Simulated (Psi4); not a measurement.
# M06-2X/def2-SVP (core potential, sweep point 6) run of SnH4 (SMILES [SnH4])

Aim: the vertical ionisation energy of SnH4 at M06-2X/def2-SVP (core potential, sweep point 6), from 2 runs. 

Program for the calculation: Psi4 1.11.

4 further runs of the same task are left out: 4 set aside as unsound or not needed.

**1. The structure to begin with**

SnH4 has 5 atoms, charge 0, and is taken as a singlet. As SMILES, `[SnH4]`. Geometry: relaxed at PBE0-D4/def2-TZVP.

Bond lengths: Sn1–H2 1.704 Å, Sn1–H3 1.704 Å, Sn1–H4 1.704 Å, Sn1–H5 1.704 Å. Angles: H2–Sn1–H3 109.5°, H2–Sn1–H4 109.5°, H2–Sn1–H5 109.5°, H3–Sn1–H4 109.5°, H3–Sn1–H5 109.5°, H4–Sn1–H5 109.5°.

**2. The energy at M06-2X/def2-SVP (core potential, sweep point 6)**

The input, calc.inp:

```
memory 1600 MB

molecule system {
  0 1
  Sn     0.000030     0.000010     0.000040
  H      0.823920    -0.853480     1.222940
  H     -1.563610     0.403420     0.543140
  H     -0.116810    -0.974610    -1.392490
  H      0.856470     1.424640    -0.373640
  symmetry c1
}

set basis def2-SVP
set puream true
set scf_type pk
set dft_radial_points 99
set dft_spherical_points 590

energy('m06-2x')
```

Run with:

```
psi4 calc.inp calc.out -n 1
```

calc.out, shortened:

```text
[...]
    !!!  WARNING: ECP capability is in beta. Please check occupations closely.  !!!
[...]
  Running in c1 symmetry.
[...]
  Nuclear repulsion =   28.473969965174199
[...]
  Multiplicity = 1
[...]
  Nalpha       = 13
  Nbeta        = 13
[...]
    Number of basis functions: 46
[...]
   @RKS iter   1:  -216.54299008651969   -1.49221e+00   4.62554e-03 DIIS/ADIIS
[...]
   @RKS iter   6:  -216.57091186352920   -9.67893e-09   4.23353e-07 DIIS
[...]
    Orbital Energies [Eh]
    ---------------------
    Doubly Occupied:
       1A     -5.326864     2A     -3.641119     3A     -3.641117
       4A     -3.641116     5A     -1.154282     6A     -1.154281
       7A     -1.154280     8A     -1.148934     9A     -1.148931
      10A     -0.578668    11A     -0.375725    12A     -0.375710
      13A     -0.375679
[...]
  @RKS Final Energy:  -216.57091186352920
   => Energetics <=
    Nuclear Repulsion Energy =             28.4739699651741986
    One-Electron Energy =                -434.9522982821242749
    Two-Electron Energy =                 199.3541979551566214
    DFT Exchange-Correlation Energy =      -9.4467815017357601
    Empirical Dispersion Energy =           0.0000000000000000
    VV10 Nonlocal Energy =                  0.0000000000000000
    Total Energy =                       -216.5709118635292043
[...]
 Multipole Moments:
 ------------------------------------------------------------------------------------
     Multipole            Electronic (a.u.)      Nuclear  (a.u.)        Total (a.u.)
 ------------------------------------------------------------------------------------
 L = 1.  Multiply by 2.5417464519 to convert [e a0] to [Debye]
 Dipole X            :          0.0003264           -0.0002235            0.0001029
 Dipole Y            :          0.0001906           -0.0001043            0.0000863
 Dipole Z            :          0.0004302           -0.0003129            0.0001173
 Magnitude           :                                                    0.0001783
[...]
```

Run time: 9.3 s. Hardware: 1 thread of Intel Xeon at 2.70GHz, shared host; peak memory 1.1 GiB.

**3. The doublet cation, same level**

The input, job.inp:

```
memory 1600 mb

molecule mol {
  1 2
  Sn     0.000030     0.000010     0.000040
  H      0.823920    -0.853480     1.222940
  H     -1.563610     0.403420     0.543140
  H     -0.116810    -0.974610    -1.392490
  H      0.856470     1.424640    -0.373640
  symmetry c1
}

set {
  basis def2-SVP
  reference uks
  puream true
  scf_type pk
  dft_radial_points 99
  dft_spherical_points 590
  maxiter 100
}

energy('m06-2x')
print_variables()
```

Run with:

```
psi4 job.inp job.out -n 1
```

job.out, shortened:

```text
[...]
    !!!  WARNING: ECP capability is in beta. Please check occupations closely.  !!!
[...]
  Running in c1 symmetry.
[...]
  Nuclear repulsion =   28.473969965174199
[...]
  Multiplicity = 2
[...]
  Nalpha       = 13
  Nbeta        = 12
[...]
    Number of basis functions: 46
[...]
   @UKS iter   1:  -216.12221315684499   -1.07144e+00   3.78634e-03 DIIS/ADIIS
[...]
   @UKS iter  35:  -216.14428634369921   -5.77049e-08   7.27418e-07 DIIS
[...]
   @S^2 Observed:                7.778805367E-01
[...]
    Orbital Energies [Eh]
    ---------------------
    Alpha Occupied:
       1A     -5.602690     2A     -3.925262     3A     -3.914120
       4A     -3.910696     5A     -1.436683     6A     -1.436292
       7A     -1.426198     8A     -1.421727     9A     -1.418110
      10A     -0.865493    11A     -0.710113    12A     -0.643602
      13A     -0.600480
    Alpha Virtual:
      14A     -0.178913    15A     -0.169434    16A     -0.152680
      17A     -0.140295    18A      0.004691    19A      0.036147
      20A      0.047373    21A      0.053744    22A      0.091708
      23A      0.101859    24A      0.250674    25A      0.257563
[...]
  @UKS Final Energy:  -216.14428634369921
   => Energetics <=
    Nuclear Repulsion Energy =             28.4739699651741986
    One-Electron Energy =                -427.8392276830502396
    Two-Electron Energy =                 192.5234907058248837
    DFT Exchange-Correlation Energy =      -9.3025193316480497
    Empirical Dispersion Energy =           0.0000000000000000
    VV10 Nonlocal Energy =                  0.0000000000000000
    Total Energy =                       -216.1442863436992070
[...]
 Multipole Moments:
 ------------------------------------------------------------------------------------
     Multipole            Electronic (a.u.)      Nuclear  (a.u.)        Total (a.u.)
 ------------------------------------------------------------------------------------
 L = 1.  Multiply by 2.5417464519 to convert [e a0] to [Debye]
 Dipole X            :         -0.2392186           -0.0002235           -0.2394421
 Dipole Y            :          0.6192675           -0.0001043            0.6191632
 Dipole Z            :          0.0577286           -0.0003129            0.0574157
 Magnitude           :                                                    0.6663274
[...]
```

It took 42 s on 1 thread of Intel Xeon at 2.70GHz, shared host; peak memory 1.1 GiB.

**4. Outcome**

Level: M06-2X/def2-SVP (core potential, sweep point 6).

| quantity | value |
| --- | --- |
| singlet SnH4: total energy | -216.57091 Eh |
| singlet SnH4: dipole moment | 0.00 D |
| singlet SnH4: HOMO energy | -10.22 eV |
| singlet SnH4: LUMO energy | 1.72 eV |
| singlet SnH4: HOMO–LUMO gap | 11.94 eV |
| doublet cation: total energy | -216.14429 Eh |
| doublet cation: HOMO energy (highest over α and β) | -16.34 eV |
| doublet cation: LUMO energy (lowest over α and β) | -13.03 eV |
| doublet cation: ⟨S²⟩ | 0.778 |
| vertical ionisation energy (to the doublet cation) | 11.609 eV |

In words: Removing an electron at fixed nuclei costs 11.61 eV (1120 kJ/mol). −ε(HOMO) before ionisation, 10.22 eV, is 1.39 eV below this ionisation energy.
